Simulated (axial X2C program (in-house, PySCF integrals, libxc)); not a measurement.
# AtTi⁺: from the state search to constants

Aim: find the lowest determinant of AtTi⁺, scan the bond at several levels and fit the constants, once spin-free and once with spin–orbit coupling.

Program: an in-house X2C program for linear molecules on PySCF integrals. Level of theory: all-electron X2C, At dyall-cv3z, Ti dyall-cv3z. These are calculated values, not measurements.

## 1. Input

File task.json:

```json
{
 "zs": [
  85,
  22
 ],
 "q": 1,
 "bas": [
  "dyall-cv3z",
  "dyall-cv3z"
 ],
 "levels": [
  "PBE0",
  "HF",
  "B3LYP"
 ],
 "cc": true,
 "r0": 2.83,
 "thr": -1.0,
 "nmax": 90,
 "npts": 10,
 "nst": 2,
 "ntry": 6
}
```

Keys: zs atomic numbers; q charge; bas basis sets; levels methods (HF also brings MP2); cc coupled cluster on or off; r0 starting distance in Å; thr threshold in hartree for freezing inner shells (an s shell follows its p shell); nmax most natural virtual spinors; npts points asked for on the curve; nst determinants followed; ntry starts of the search.

The run is started by

```console
$ python so2c.py task.json out
```

Spin-free means the one-electron spin-free X2C Hamiltonian; two-component (2c) means X2C with spin–orbit coupling and atomic mean-field two-electron Coulomb and Gaunt terms. Basis: At dyall-cv3z contracted to [12s14p10d5f1g], Ti dyall-cv3z contracted to [10s10p6d4f2g]; Gaussian nuclei, density fitting. Masses: At 209.987 u, Ti 47.948 u.

Notation: σ, π±, δ± give the projection m of an orbital's angular momentum (0, ±1, ±2), α and β its spin, Λ and M_S the sums; ω is the projection of a spinor's total angular momentum and Ω the sum. Logs are in hartree.

The results follow Hamiltonian by Hamiltonian and level by level.

## 2. Which state to follow

PBE0 moves the distance from 2.830 Å to 2.605 Å and compares determinants there.

Spin-free determinants:

```csv
ΔE (eV),state,open shells
0.00,"M_S = 1, Λ = 2","beyond closed shells: σα, δ+α"
0.23,"M_S = 1, Λ = 3","beyond closed shells: π+α, δ+α"
0.33,"M_S = 1, Λ = 0","beyond closed shells: δ+α, δ-α"
0.35,"M_S = 1, Λ = 1","beyond closed shells: π-α, δ+α"
0.54,"M_S = 1, Λ = 0","beyond closed shells: π+α, π-α"
2.34,"M_S = 2, Λ = 4","beyond closed shells: σα, 2 × π+α, π+β, π-α, δ+α"
2.41,"M_S = 1, Λ = 4","beyond closed shells: σα, 2 × π+α, π+β, π-β, δ+α"
```

Two-component determinants:

| ΔE (eV) | state | open shells |
| --- | --- | --- |
| 0.00 | Ω = 1 | excess of +ω over −ω: ω = -1/2, ω = 3/2 |
| 0.01 | Ω = 3 | excess of +ω over −ω: ω = 1/2, ω = 5/2 |

## 3. PBE0, spin-free

State followed: M_S = 1, Λ = 2 (beyond closed shells: σα, δ+α). The scan is laid around 2.605 Å, a first estimate of the minimum, and this SCF restarts from the orbitals of the search.

Output at 2.605 Å:

```text
spin-free X2C-1e  PBE0
basis functions 264  fitting functions 1472  grid points 5802
iter        total energy     max residual
   1     -23727.059297835     5.79e-06
   2     -23727.059297837     1.05e-05
converged
one-electron -33130.09876620  Coulomb 9486.22005269  exact exchange -114.00211743  xc functional -349.04848011  nuclear repulsion 379.87001321
```

Along the bond, energies from the lowest point:

```csv
R (Å),E (eV),μ (D),HOMO (eV),LUMO (eV),iterations
2.371,0.2745,9.25,-11.68,-8.24,12
2.449,0.0845,9.76,-11.76,-8.33,12
2.527,0.0018,10.26,-11.84,-8.42,12
2.605,0.0000,10.77,-11.92,-8.51,2
2.696,0.0734,11.34,-11.96,-8.62,13
2.787,0.2046,11.90,-11.77,-8.72,13
```

Dipoles are positive if Ti is the positive end and refer to the centre of mass.

Outer orbitals at the reference distance:

| symmetry | occupied | ε (eV) | atomic character |
| --- | --- | --- | --- |
| σβ | yes | -25.57 | 76% At s, 8% Ti p, 8% Ti d |
| σα | yes | -25.38 | 75% At s, 8% Ti p, 8% Ti d |
| σα | yes | -13.76 | 49% At p, 41% Ti d, 4% Ti s |
| σβ | yes | -13.26 | 74% At p, 10% Ti s, 9% Ti d |
| δ+α | yes | -12.54 | 100% Ti d |
| π+β | yes | -12.23 | 76% At p, 13% Ti d, 5% Ti f |
| π-β | yes | -12.23 | 76% At p, 13% Ti d, 5% Ti f |
| π+α | yes | -12.19 | 70% At p, 20% Ti d, 5% Ti p |
| π-α | yes | -12.17 | 71% At p, 18% Ti d, 5% Ti p |
| σα | yes | -11.92 | 49% Ti d, 27% Ti s, 22% At p |
| δ-α | no | -8.51 | 100% Ti d |
| π+α | no | -8.22 | 82% Ti d, 11% At p, 3% Ti p |
| π-α | no | -8.07 | 83% Ti d, 10% At p, 3% Ti p |
| σα | no | -7.83 | 49% Ti s, 32% Ti p, 11% At p |

PBE0 fields in the half plane through the axis: z from -2.4 to 4.8 Å across, distance from the axis 0.15 to 2.25 Å upwards; At lies at z = 0 and Ti at z = 2.605 Å; the ELF is damped to zero where the density is low.

log10 density (e/bohr³). Ten even steps from '0' (-5.06 ) to '9' (1.99 ):
```
0112223333333222222211100
1122333333333333333221100
1223334444444333333322110
1233444555444444444332210
2234455555554444554432211
2334455666555555665543221
2334556777655556776544321
2344567898765567787654322
```

ELF. Ten even steps from '0' (0.00 ) to '9' (0.91 ):
```
0000012333322111111000000
0001235555554322332100000
0012466777776532332100000
0024677777777521232000000
0135777655678511342000000
0246764343467402785100000
0257754767346326898631100
0257745353536369188985310
```

Re = 2.567 Å, ωe = 281.3 cm⁻¹, ωexe = 0.572 cm⁻¹, Be = 0.06554 cm⁻¹, De = 2.98 eV, μ = 10.52 D.

## 4. HF, spin-free

The SCF at the reference distance of 2.605 Å:

```text
spin-free X2C-1e  HF
basis functions 264  fitting functions 1472  grid points 5802
iter        total energy     max residual
   1     -23720.017170007     6.49e-01
   2     -23720.069944470     2.80e-02
   3     -23720.075127376     7.65e-03
   4     -23720.076947885     4.87e-03
   5     -23720.077623352     3.37e-03
   6     -23720.077924704     2.10e-03
   7     -23720.078051429     1.03e-03
   8     -23720.078082210     3.58e-04
   9     -23720.078087178     1.02e-04
  10     -23720.078088026     4.73e-05
  11     -23720.078088331     2.28e-05
  12     -23720.078088446     8.92e-06
  13     -23720.078088466     4.40e-06
  14     -23720.078088468     1.48e-06
  15     -23720.078088469     8.84e-07
converged
one-electron -33131.11046421  Coulomb 9487.36856000  exact exchange -456.20619747  xc functional 0.00000000  nuclear repulsion 379.87001321
```

No constants are quoted: too few points lie around the minimum for a second fit to confirm the first.

## 5. B3LYP, spin-free

Output at 2.605 Å:

```text
spin-free X2C-1e  B3LYP
basis functions 264  fitting functions 1472  grid points 5802
iter        total energy     max residual
   1     -23727.804707927     1.30e-01
   2     -23727.806018352     7.94e-03
   3     -23727.800899628     2.39e-02
   4     -23727.806703870     1.15e-03
   5     -23727.806736945     3.94e-04
   6     -23727.806740809     8.99e-05
   7     -23727.806741416     8.45e-05
   8     -23727.806741782     2.19e-05
   9     -23727.806741813     1.19e-05
  10     -23727.806741816     4.63e-06
  11     -23727.806741817     1.92e-06
converged
one-electron -33129.53766952  Coulomb 9485.64190701  exact exchange -91.19451788  xc functional -372.58647464  nuclear repulsion 379.87001321
```

Re = 2.585 Å, ωe = 274.5 cm⁻¹, ωexe = 0.586 cm⁻¹, Be = 0.06463 cm⁻¹, De = 2.98 eV, μ = 10.36 D.

## 6. Correlated methods, spin-free

Correlated methods: 10 electrons correlated (frozen shells, counted by type: At 5 s, 4 p, 3 d, 1 f; Ti 3 s, 2 p), 316 virtual spinors in MP2, 90 natural virtuals in coupled cluster.

Output of the correlated part at 2.605 Å:

```text
correlated 10  virtual 316  natural virtual 90  E(MP2) -0.159821431  MP2 remainder -0.005964260
iter   CCSD correlation   residual
   1     -0.164303211   1.10e-01
   2     -0.168990407   5.60e-02
   3     -0.171643916   3.06e-02
   4     -0.172162310   1.63e-02
   5     -0.172430042   7.74e-03
   6     -0.172533592   4.01e-03
   7     -0.172540289   1.82e-03
   8     -0.172555336   8.58e-04
   9     -0.172549072   3.94e-04
  10     -0.172551034   1.69e-04
  11     -0.172548890   8.37e-05
  12     -0.172548979   4.58e-05
  13     -0.172548875   2.26e-05
  14     -0.172548730   1.21e-05
  15     -0.172548710   6.77e-06
(T) -0.008794230  T1 0.0442  D1 0.0726  max T2 0.041
```

T1 in the output is the amplitude norm over the root of the electron number; divide by √2 for the Lee–Taylor value.

MP2: No constants are quoted: too few points lie around the minimum for a second fit to confirm the first.

CCSD: No constants are quoted: too few points lie around the minimum for a second fit to confirm the first.

CCSD(T): No constants are quoted: too few points lie around the minimum for a second fit to confirm the first.

## 7. A higher determinant, spin-free

State: M_S = 1, Λ = 3 (beyond closed shells: π+α, δ+α).

Output at the reference distance:

```text
spin-free X2C-1e  PBE0
basis functions 264  fitting functions 1472  grid points 5802
iter        total energy     max residual
   1     -23727.050844077     2.48e-06
   2     -23727.050844077     3.97e-06
converged
one-electron -33131.50986467  Coulomb 9487.67838326  exact exchange -114.01434278  xc functional -349.07503310  nuclear repulsion 379.87001321
```

```csv
R (Å),E above the lowest PBE0 point (eV)
2.371,0.688
2.449,0.423
2.527,0.280
2.605,0.230
2.696,0.260
2.787,0.357
```

No constants are quoted: too few points lie around the minimum for a second fit to confirm the first.

## 8. The spin-free curves together

Energy (eV) of the followed determinant, spin-free, from each level's lowest point:

```csv
R (Å),PBE0,HF,MP2,CCSD,CCSD(T),B3LYP
2.371,0.275,0.680,0.479,0.454,0.436,0.327
2.449,0.085,0.349,0.214,0.196,0.185,0.118
2.527,0.002,0.142,0.062,0.054,0.049,0.018
2.605,0.000,0.033,0.000,0.000,0.000,0.000
2.696,0.073,0.000,0.013,0.022,0.027,0.056
2.787,0.205,0.043,0.096,0.111,0.119,0.172
```

## 9. PBE0, 2c

State followed: Ω = 1 (excess of +ω over −ω: ω = -1/2, ω = 3/2). The scan is laid around 2.605 Å, a first estimate of the minimum, and this SCF restarts from the orbitals of the search.

Output at 2.605 Å:

```text
two-component X2C + atomic mean field  PBE0
basis functions 264  fitting functions 1472  grid points 5802
iter        total energy     max residual
   1     -23737.905922957     1.81e-05
   2     -23737.905922965     3.44e-05
   3     -23737.905922977     1.27e-05
   4     -23737.905922983     1.01e-05
   5     -23737.905922989     4.45e-06
   6     -23737.905922990     2.04e-06
converged
one-electron -33115.72140713  Coulomb 9484.31091986  exact exchange -114.01122520  xc functional -349.19133509  nuclear repulsion 379.87001321  atomic mean-field constant -23.16288865
```

Along the bond, energies from the lowest point:

```csv
R (Å),E (eV),μ (D),HOMO (eV),LUMO (eV),iterations
2.371,0.3336,8.78,-11.48,-8.07,14
2.449,0.1266,9.22,-11.52,-8.14,14
2.527,0.0241,9.66,-11.56,-8.22,14
2.605,0.0000,10.09,-11.51,-8.28,6
2.696,0.0443,10.56,-11.30,-8.36,14
2.787,0.1433,10.99,-11.12,-8.42,14
```

Dipoles are positive if Ti is the positive end and refer to the centre of mass.

Outer spinors at the reference distance:

```tsv
ω	occupied	ε (eV)	atomic character	λ mixture
1/2	yes	-25.64	76% At s, 8% Ti p, 8% Ti d	100% σ
-1/2	yes	-25.45	75% At s, 8% Ti p, 8% Ti d	100% σ
-1/2	yes	-14.89	77% At p, 13% Ti d, 3% Ti s	55% σ, 45% π
1/2	yes	-14.71	82% At p, 7% Ti d, 3% Ti p	51% σ, 49% π
-1/2	yes	-12.66	52% Ti d, 42% At p, 2% Ti f	58% σ, 42% π
3/2	yes	-12.30	100% Ti d	100% δ
1/2	yes	-12.12	69% At p, 15% Ti d, 7% Ti s	52% π, 48% σ
-1/2	yes	-11.59	34% Ti d, 32% At p, 30% Ti s	88% σ, 12% π
-3/2	yes	-11.51	61% At p, 28% Ti d, 6% Ti p	100% π
3/2	yes	-11.51	72% At p, 16% Ti d, 5% Ti p	100% π
-5/2	no	-8.28	100% Ti d	100% δ
1/2	no	-8.02	87% Ti d, 7% At p	98% π, 2% σ
-3/2	no	-7.92	74% Ti d, 17% At p, 5% Ti p	100% π
-1/2	no	-7.68	47% Ti s, 31% Ti p, 12% At p	97% σ, 3% π
```

PBE0 fields in the half plane through the axis: z from -2.4 to 4.8 Å across, distance from the axis 0.15 to 2.25 Å upwards; At lies at z = 0 and Ti at z = 2.605 Å; the ELF is damped to zero where the density is low.

log10 density (e/bohr³). Ten even steps from '0' (-4.93 ) to '9' (1.99 ):
```
0111222333332222222211000
1122233333333333332221100
1123334444443333333322110
1223344454444444444332210
2233445555554444554432211
2234455666555445665443221
2334556777655556776544321
2334567898765567787654322
```

ELF. Ten even steps from '0' (0.00 ) to '9' (0.91 ):
```
0000012333322111221000000
0001234555544322332100000
0012456777666532332100000
0024677777777521232000000
0135777655677511342000000
0246765443467402785100000
0246754767446326898631100
0257645353635369188974210
```

Re = 2.594 Å, ωe = 261.9 cm⁻¹, ωexe = 0.662 cm⁻¹, Be = 0.06416 cm⁻¹, De = 2.35 eV, μ = 10.03 D.

## 10. HF, 2c

The SCF at the reference distance of 2.605 Å:

```text
two-component X2C + atomic mean field  HF
basis functions 264  fitting functions 1472  grid points 5802
iter        total energy     max residual
   1     -23730.748263490     8.51e-01
   2     -23730.800592043     2.93e-02
   3     -23730.806488345     1.16e-02
   4     -23730.808623624     6.12e-03
   5     -23730.809626448     3.71e-03
   6     -23730.810113501     2.15e-03
   7     -23730.810307006     9.79e-04
   8     -23730.810349080     3.35e-04
   9     -23730.810357456     2.04e-04
  10     -23730.810359511     1.78e-04
  11     -23730.810360240     1.64e-04
  12     -23730.810360949     1.48e-04
  13     -23730.810361479     1.34e-04
  14     -23730.810362047     1.19e-04
  15     -23730.810362979     8.73e-05
  16     -23730.810363728     4.22e-05
  17     -23730.810363860     1.90e-05
  18     -23730.810363873     1.22e-05
  19     -23730.810363877     1.03e-05
  20     -23730.810363880     7.29e-06
  21     -23730.810363882     3.77e-06
  22     -23730.810363882     1.64e-06
converged
one-electron -33116.53121642  Coulomb 9485.25009516  exact exchange -456.23636718  xc functional 0.00000000  nuclear repulsion 379.87001321  atomic mean-field constant -23.16288865
```

No constants are quoted: too few points lie around the minimum for a second fit to confirm the first.

## 11. B3LYP, 2c

Output at 2.605 Å:

```text
two-component X2C + atomic mean field  B3LYP
basis functions 264  fitting functions 1472  grid points 5802
iter        total energy     max residual
   1     -23738.670487808     1.29e-01
   2     -23738.671754865     8.32e-03
   3     -23738.665810446     2.64e-02
   4     -23738.672495750     1.30e-03
   5     -23738.672533309     3.88e-04
   6     -23738.672537578     9.73e-05
   7     -23738.672538453     1.17e-04
   8     -23738.672539057     3.44e-05
   9     -23738.672539139     1.93e-05
  10     -23738.672539151     9.04e-06
  11     -23738.672539155     4.71e-06
  12     -23738.672539156     1.28e-06
converged
one-electron -33115.14621620  Coulomb 9483.71908025  exact exchange -91.20197073  xc functional -372.75055703  nuclear repulsion 379.87001321  atomic mean-field constant -23.16288865
```

No constants are quoted: too few points lie around the minimum for a second fit to confirm the first.

## 12. MP2 and beyond, 2c

Correlated methods: 10 electrons correlated (frozen shells, counted by type: At 5 s, 4 p, 3 d, 1 f; Ti 3 s, 2 p), 316 virtual spinors in MP2, 90 natural virtuals in coupled cluster.

Output of the correlated part at 2.605 Å:

```text
correlated 10  virtual 316  natural virtual 90  E(MP2) -0.156830182  MP2 remainder -0.006247879
iter   CCSD correlation   residual
   1     -0.161403821   1.05e-01
   2     -0.166055380   5.27e-02
   3     -0.168505058   2.97e-02
   4     -0.169066019   1.64e-02
   5     -0.169351480   7.82e-03
   6     -0.169450085   4.19e-03
   7     -0.169460114   2.00e-03
   8     -0.169475592   9.54e-04
   9     -0.169468920   4.45e-04
  10     -0.169471609   2.32e-04
  11     -0.169469438   1.39e-04
  12     -0.169470020   1.02e-04
  13     -0.169470054   7.58e-05
  14     -0.169470001   5.65e-05
  15     -0.169470229   3.84e-05
  16     -0.169470102   2.34e-05
  17     -0.169470015   1.28e-05
  18     -0.169470017   6.91e-06
(T) -0.008216744  T1 0.0439  D1 0.0739  max T2 0.050
```

MP2: No constants are quoted: too few points lie around the minimum for a second fit to confirm the first.

CCSD: No constants are quoted: too few points lie around the minimum for a second fit to confirm the first.

CCSD(T): No constants are quoted: too few points lie around the minimum for a second fit to confirm the first.

## 13. A higher determinant, 2c

State: Ω = 3 (excess of +ω over −ω: ω = 1/2, ω = 5/2).

Output at the reference distance:

```text
two-component X2C + atomic mean field  PBE0
basis functions 264  fitting functions 1472  grid points 5802
iter        total energy     max residual
   1     -23737.905638296     7.25e-06
   2     -23737.905638297     8.32e-06
converged
one-electron -33115.69950818  Coulomb 9484.29093858  exact exchange -114.01203796  xc functional -349.19215530  nuclear repulsion 379.87001321  atomic mean-field constant -23.16288865
```

```csv
R (Å),E above the lowest PBE0 point (eV)
2.371,0.344
2.449,0.136
2.527,0.033
2.605,0.008
2.696,0.050
2.787,0.147
```

Re = 2.596 Å, ωe = 260.5 cm⁻¹, ωexe = 0.687 cm⁻¹, Be = 0.06408 cm⁻¹, μ = 9.98 D. Te = 0.01 eV.

## 14. The 2c curves together

Energy (eV) of the followed determinant, 2c, from each level's lowest point:

```csv
R (Å),PBE0,HF,MP2,CCSD,CCSD(T),B3LYP
2.371,0.334,0.755,0.528,0.499,0.479,0.391
2.449,0.127,0.411,0.250,0.229,0.216,0.163
2.527,0.024,0.188,0.085,0.072,0.065,0.042
2.605,0.000,0.059,0.007,0.001,0.000,0.000
2.696,0.044,0.000,0.000,0.000,0.005,0.025
2.787,0.143,0.012,0.064,0.063,0.073,0.106
```

The whole job took 4.5 min on 1 thread, shared host.

## 15. Constants

Lowest determinant that the search found at its distance, spin-free: M_S = 1, Λ = 2 (beyond closed shells: σα, δ+α).

Lowest determinant that the search found at its distance, 2c: Ω = 1 (excess of +ω over −ω: ω = -1/2, ω = 3/2).

| Hamiltonian | level | Re (Å) | ωe (cm⁻¹) | De (eV) | μ (D) |
| --- | --- | --- | --- | --- | --- |
| spin-free | PBE0 | 2.567 | 281.3 | 2.98 | 10.52 |
| spin-free | B3LYP | 2.585 | 274.5 | 2.98 | 10.36 |
| 2c | PBE0 | 2.594 | 261.9 | 2.35 | 10.03 |

Dipoles are positive if Ti is the positive end and refer to the centre of mass. No constants: spin-free HF (too few points lie around the minimum for a second fit to confirm the first); spin-free MP2 (too few points lie around the minimum for a second fit to confirm the first); spin-free CCSD (too few points lie around the minimum for a second fit to confirm the first); spin-free CCSD(T) (too few points lie around the minimum for a second fit to confirm the first); 2c HF (too few points lie around the minimum for a second fit to confirm the first); 2c MP2 (too few points lie around the minimum for a second fit to confirm the first); 2c CCSD (too few points lie around the minimum for a second fit to confirm the first); 2c CCSD(T) (too few points lie around the minimum for a second fit to confirm the first); 2c B3LYP (too few points lie around the minimum for a second fit to confirm the first).

Time per point (s) on 1 thread, shared host (2c runs); the times are rough: PBE0 2.

At PBE0, going from spin-free to two-component changes Re by +27 mÅ, ωe by -6.9 %, so spin–orbit coupling matters for this bond. It costs about 1.9 times the time. De moves by -0.63 eV; both De rest on single-determinant atoms, which can miss part of an open shell's spin–orbit lowering.

De refers to At + Ti+, each in the lowest determinant found, which need not be this curve's own limit. Each curve is one determinant whose occupation by symmetry is held fixed; it was picked as the lowest of a PBE0 search that is not exhaustive. De is counted from the lowest determinant-based energies of the atoms at the same level, without counterpoise correction. Density functionals use the spin component along the axis (collinear). With several unpaired electrons one determinant need not be a pure state.
